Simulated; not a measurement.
# VPO4: gradients and densities at the nuclei

Program: an electronic-structure code. Level of theory: DFT, PBE, plane-wave PAW, default files, scalar-relativistic, as far as a step names no other. These are calculated values, not measurements.

### Step 1. The starting structure

The structure is orthorhombic, space group Pnma (No. 62). The conventional cell has a = 10.041 Å, b = 5.930 Å, c = 4.945 Å, α = 90.00°, β = 90.00°, γ = 90.00°. V (site symmetry m) has 6 O at 1.96 to 2.15 Å as nearest neighbours. P (site symmetry m) is surrounded by 4 O at 1.52 to 1.59 Å. O (site symmetry m) is surrounded by 1 P at 1.52 Å and 1 V at 1.96 Å. Around O (site symmetry 1) lie 1 P at 1.59 Å and 2 V at 2.10 to 2.15 Å. O (site symmetry m) is surrounded by 1 P at 1.52 Å and 1 V at 1.98 Å.

As a file:

```cif
data_structure
_symmetry_space_group_name_H-M 'P 1'
_symmetry_Int_Tables_number 1
_cell_length_a 10.0409
_cell_length_b 5.9304
_cell_length_c 4.9453
_cell_angle_alpha 90.000
_cell_angle_beta 90.000
_cell_angle_gamma 90.000
_cell_volume 294.48
loop_
_atom_site_label
_atom_site_type_symbol
_atom_site_fract_x
_atom_site_fract_y
_atom_site_fract_z
_atom_site_occupancy
V1 V 0.73190 0.75000 0.51533 1
V2 V 0.23190 0.75000 0.98467 1
V3 V 0.26810 0.25000 0.48467 1
V4 V 0.76810 0.25000 0.01533 1
P1 P 0.90318 0.75000 0.08099 1
P2 P 0.40318 0.75000 0.41901 1
P3 P 0.09682 0.25000 0.91901 1
P4 P 0.59682 0.25000 0.58099 1
O1 O 0.12250 0.25000 0.22146 1
O2 O 0.67089 0.45218 0.72822 1
O3 O 0.82911 0.54782 0.22822 1
O4 O 0.32911 0.95218 0.27178 1
O5 O 0.17089 0.04782 0.77178 1
O6 O 0.32911 0.54782 0.27178 1
O7 O 0.17089 0.45218 0.77178 1
O8 O 0.67089 0.04782 0.72822 1
O9 O 0.87750 0.75000 0.77854 1
O10 O 0.62250 0.25000 0.27854 1
O11 O 0.82911 0.95218 0.22822 1
O12 O 0.37750 0.75000 0.72146 1
O13 O 0.05151 0.75000 0.14471 1
O14 O 0.94849 0.25000 0.85529 1
O15 O 0.44849 0.25000 0.64471 1
O16 O 0.55151 0.75000 0.35529 1
```

### Step 2. Gradients at the starting positions

The input, input.yaml:

```yaml
crystal:
  lattice:
    - [10.040918, 0.0, 0.0]
    - [0.0, 5.930444, 0.0]
    - [0.0, 0.0, 4.945313]
  atoms:
    - { symbol: V, position: [0.731898, 0.75, 0.515329] }
    - { symbol: V, position: [0.231898, 0.75, 0.984671] }
    - { symbol: V, position: [0.268102, 0.25, 0.484671] }
    - { symbol: V, position: [0.768102, 0.25, 0.015329] }
    - { symbol: P, position: [0.903176, 0.75, 0.080989] }
    - { symbol: P, position: [0.403176, 0.75, 0.419011] }
    - { symbol: P, position: [0.096824, 0.25, 0.919011] }
    - { symbol: P, position: [0.596824, 0.25, 0.580989] }
    - { symbol: O, position: [0.122497, 0.25, 0.221461] }
    - { symbol: O, position: [0.670892, 0.452179, 0.728219] }
    - { symbol: O, position: [0.829108, 0.547821, 0.228219] }
    - { symbol: O, position: [0.329108, 0.952179, 0.271781] }
    - { symbol: O, position: [0.170892, 0.047821, 0.771781] }
    - { symbol: O, position: [0.329108, 0.547821, 0.271781] }
    - { symbol: O, position: [0.170892, 0.452179, 0.771781] }
    - { symbol: O, position: [0.670892, 0.047821, 0.728219] }
    - { symbol: O, position: [0.877503, 0.75, 0.778539] }
    - { symbol: O, position: [0.622497, 0.25, 0.278539] }
    - { symbol: O, position: [0.829108, 0.952179, 0.228219] }
    - { symbol: O, position: [0.377503, 0.75, 0.721461] }
    - { symbol: O, position: [0.051515, 0.75, 0.144708] }
    - { symbol: O, position: [0.948485, 0.25, 0.855292] }
    - { symbol: O, position: [0.448485, 0.25, 0.644708] }
    - { symbol: O, position: [0.551515, 0.75, 0.355292] }
kpoints:
  mp_grid: { grid: [3, 4, 5] }
scf:
  occupations: { method: fermi_dirac, width: 0.02 }
hamiltonian:
  xc: pbe
  pseudopotentials: { kind: paw }
output:
  forces: true
  stress: true
  populations: true
  efg:
    quadrupole_moments_barn: { V: -0.052, O: -0.02558 }
    contact_densities: true
```

Run with:

```sh
$ dft run input.yaml --threads 1 --pin off --max-ram 2560MiB --backend cpu --events-out ev --progress --plain --runs-dir out
```

What time and memory should one allow on 1 thread of Arm Neoverse V2, shared host?

About 58 s, with a peak of 0.82 GiB.
